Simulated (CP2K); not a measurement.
# Si2H4F2 (SMILES F[SiH2][SiH2]F): PM3

What is the energy change on altering one bond length of Si2H4F2 at PM3? 

The calculation is run with CP2K 2026.2.

4 further runs of the same task are left out: 4 set aside as unsound or not needed. Runs told in other sessions of the task aren't counted.

## (1) The molecule

The species is Si2H4F2 (8 atoms), meant as a singlet with charge 0. SMILES: `F[SiH2][SiH2]F`. The coordinates come from a PBE0-D4/def2-TZVP relaxation. This is one conformer, not always the lowest.

Bond lengths: F1–Si2 1.605 Å, Si2–Si3 2.350 Å, Si3–F4 1.605 Å, Si2–H5 1.485 Å, Si2–H6 1.487 Å, Si3–H7 1.487 Å, Si3–H8 1.485 Å. Some angles: F1–Si2–Si3 110.4°, Si2–Si3–F4 110.4°, F1–Si2–H5 108.0°, F1–Si2–H6 108.1°, Si3–Si2–H5 111.7°, Si3–Si2–H6 109.2°, Si2–Si3–H7 109.2°, Si2–Si3–H8 111.7°, F4–Si3–H7 108.1°, F4–Si3–H8 108.0°.

## (2) The energy at PM3

molecule.xyz reads:

```xyz
8

F     -1.934800     1.205800    -0.274500
Si    -0.357800     1.128100     0.012400
Si     0.358600    -1.109600     0.044100
F      0.281000    -1.742000    -1.428800
H      0.340100     1.914200    -1.037000
H     -0.099800     1.743700     1.341600
H      1.774800    -1.164000     0.495400
H     -0.477100    -1.941900     0.946800
```

qs.inp reads:

```
&FORCE_EVAL
   METHOD QS
   &DFT
      &QS
         METHOD PM3
         EPS_DEFAULT 1.0E-10
         &SE
            &COULOMB
               CUTOFF [angstrom] 50
               RC_RANGE [angstrom] 0
            &END COULOMB
            &EXCHANGE
               CUTOFF [angstrom] 50
               RC_RANGE [angstrom] 0
            &END EXCHANGE
         &END SE
      &END QS
      &POISSON
         PERIODIC NONE
         POISSON_SOLVER ANALYTIC
      &END POISSON
      &SCF
         SCF_GUESS ATOMIC
         EPS_SCF 1.0E-07
         MAX_SCF 100
         ADDED_MOS 4
         &DIAGONALIZATION
            ALGORITHM STANDARD
         &END DIAGONALIZATION
         &MIXING
            METHOD DIRECT_P_MIXING
            ALPHA 0.4
         &END MIXING
      &END SCF
      &PRINT
         &MOMENTS
            PERIODIC F
            REFERENCE COM
            MAX_MOMENT 1
         &END MOMENTS
         &MO ON
            ENERGIES T
            OCCUPATION_NUMBERS T
            NDIGITS 6
            &EACH
               QS_SCF 0
            &END EACH
            ADD_LAST NUMERIC
         &END MO
         &HIRSHFELD OFF
         &END HIRSHFELD
      &END PRINT
   &END DFT
   &SUBSYS
      &CELL
         ABC 19.7 19.9 18.8
         PERIODIC NONE
      &END CELL
      &TOPOLOGY
         COORD_FILE_NAME molecule.xyz
         COORD_FILE_FORMAT XYZ
         &CENTER_COORDINATES
         &END CENTER_COORDINATES
      &END TOPOLOGY
   &END SUBSYS
&END FORCE_EVAL

&GLOBAL
   PROJECT_NAME qs
   RUN_TYPE ENERGY
   PRINT_LEVEL MEDIUM
&END GLOBAL
```

Run with:

```
OMP_NUM_THREADS=1 cp2k.psmp -i qs.inp -o qs.out
```

What it wrote (excerpt; [...] marks lines left out):

```text
CP2K| version string:                                       CP2K version 2026.2
[...]
 GLOBAL| Method name                                                        CP2K
[...]
 GLOBAL| Run type                                                         ENERGY
[...]
                             - Atoms:                                          8
[...]
                             - Spherical basis functions:                     20
[...]
 Number of electrons:                                                         26
[...]
     1 P_Mix/Diag. 0.40E+00    0.0     0.78802191       -36.6588490445 -3.67E+01
[...]
    17 DIIS/Diag.  0.27E-07    0.0     0.00000005       -40.0504869173 -5.26E-13
  *** SCF run converged in    17 steps ***
  Core-core repulsion energy [eV]:                           1188.63111440277953
  Core Hamiltonian energy [eV]:                             -1838.73297532943275
  Two-electron integral energy [eV]:                         -879.45462444504903
  Electronic energy [eV]:                                   -2278.46028755195721
  Total energy [eV]:                                        -1089.82917314917790
  Atomic reference energy [eV]:                              1082.98024102087038
  Heat of formation [kcal/mol]:                              -157.94013945583035
[...]
 SE_DIPOLE| Moment [Debye]         -1.11249498      -0.37319595      -1.18349922
 SE_DIPOLE| Derivative [a.u.]       0.00000000       0.00000000       0.00000000
 ENERGY| Total FORCE_EVAL ( QS ) energy [hartree]            -40.050486917319901
[...]
```

Run time: 1.1 s. Hardware: 1 thread of Intel Xeon Platinum 8259CL at 2.50GHz (Skylake/Cascade Lake), shared host; peak memory 0.19 GiB.

## (3) The distorted shape

molecule.xyz reads:

```xyz
8

F     -1.809470     1.330620    -0.409878
Si    -0.232470     1.252920    -0.122978
Si     0.483930    -0.984780    -0.091278
F      0.406330    -1.617180    -1.564178
H      0.465430     2.039020    -1.172378
H      0.025530     1.868520     1.206222
H      1.900130    -1.039180     0.360022
H     -0.477100    -1.941900     0.946800
```

run.inp reads:

```
&GLOBAL
    PROJECT run
    RUN_TYPE ENERGY
    PRINT_LEVEL MEDIUM
&END GLOBAL

&FORCE_EVAL
    METHOD QUICKSTEP
    &DFT
        &QS
            METHOD PM3
            EPS_DEFAULT 1.0E-10
            &SE
                &COULOMB
                    CUTOFF [angstrom] 50
                    RC_RANGE [angstrom] 0
                &END COULOMB
                &EXCHANGE
                    CUTOFF [angstrom] 50
                    RC_RANGE [angstrom] 0
                &END EXCHANGE
            &END SE
        &END QS
        # cluster boundary conditions
        &POISSON
            PERIODIC NONE
            POISSON_SOLVER ANALYTIC
        &END POISSON
        &SCF
            SCF_GUESS ATOMIC
            EPS_SCF 1.0E-07
            MAX_SCF 100
            ADDED_MOS 4
            &DIAGONALIZATION
                ALGORITHM STANDARD
            &END DIAGONALIZATION
            &MIXING
                METHOD DIRECT_P_MIXING
                ALPHA 0.4
            &END MIXING
        &END SCF
        # extra output
        &PRINT
            &MOMENTS
                PERIODIC F
                REFERENCE COM
                MAX_MOMENT 1
            &END MOMENTS
            &MO ON
                ENERGIES T
                OCCUPATION_NUMBERS T
                NDIGITS 6
                &EACH
                    QS_SCF 0
                &END EACH
                ADD_LAST NUMERIC
            &END MO
            &HIRSHFELD OFF
            &END HIRSHFELD
        &END PRINT
    &END DFT
    &SUBSYS
        &CELL
            ABC 19.7 20 18.8
            PERIODIC NONE
        &END CELL
        &TOPOLOGY
            COORD_FILE_NAME molecule.xyz
            COORD_FILE_FORMAT XYZ
            &CENTER_COORDINATES
            &END CENTER_COORDINATES
        &END TOPOLOGY
    &END SUBSYS
&END FORCE_EVAL
```

Run with:

```
OMP_NUM_THREADS=1 cp2k.psmp run.inp > run.out
```

What it wrote (excerpt; [...] marks lines left out):

```text
CP2K| version string:                                       CP2K version 2026.2
[...]
 GLOBAL| Method name                                                        CP2K
[...]
 GLOBAL| Run type                                                         ENERGY
[...]
                             - Atoms:                                          8
[...]
                             - Spherical basis functions:                     20
[...]
 Number of electrons:                                                         26
[...]
     1 P_Mix/Diag. 0.40E+00    0.0     0.78273536       -36.6834299004 -3.67E+01
[...]
    17 DIIS/Diag.  0.34E-07    0.0     0.00000006       -40.0396451523 -6.39E-13
  *** SCF run converged in    17 steps ***
  Core-core repulsion energy [eV]:                           1182.76414717431385
  Core Hamiltonian energy [eV]:                             -1838.45502576446597
  Two-electron integral energy [eV]:                         -867.68655025989153
  Electronic energy [eV]:                                   -2272.29830089441157
  Total energy [eV]:                                        -1089.53415372009795
  Atomic reference energy [eV]:                              1082.98024102087038
  Heat of formation [kcal/mol]:                              -151.13682926116556
[...]
 SE_DIPOLE| Moment [Debye]         -1.12594489      -0.39124958      -1.13578466
 SE_DIPOLE| Derivative [a.u.]       0.00000000       0.00000000       0.00000000
 ENERGY| Total FORCE_EVAL ( QS ) energy [hartree]            -40.039645152320546
[...]
```

Wall time 0.97 s (1 thread of Intel Xeon Platinum 8259CL at 2.50GHz (Skylake/Cascade Lake), shared host); peak memory 0.19 GiB.

## (4) Results

Level: PM3.

| quantity | value |
| --- | --- |
| first shape: total energy | -40.05049 Eh |
| first shape: dipole moment | 1.67 D |
| first shape: HOMO energy | -9.48 eV |
| first shape: LUMO energy | -1.45 eV |
| first shape: HOMO–LUMO gap | 8.02 eV |
| first shape: heat of formation | -157.9 kcal/mol |
| distorted shape: total energy | -40.03965 Eh |
| distorted shape: dipole moment | 1.65 D |
| distorted shape: HOMO energy | -9.50 eV |
| distorted shape: LUMO energy | -1.50 eV |
| distorted shape: HOMO–LUMO gap | 7.99 eV |
| distorted shape: heat of formation | -151.1 kcal/mol |
| energy change with the Si3–H8 bond stretched from 1.485 to 1.708 Å | 0.295 eV |

With the Si3–H8 bond stretched from 1.485 to 1.708 Å the energy rises by 0.30 eV (28.5 kJ/mol). The first shape isn't relaxed at this level, so the change isn't measured from a minimum.
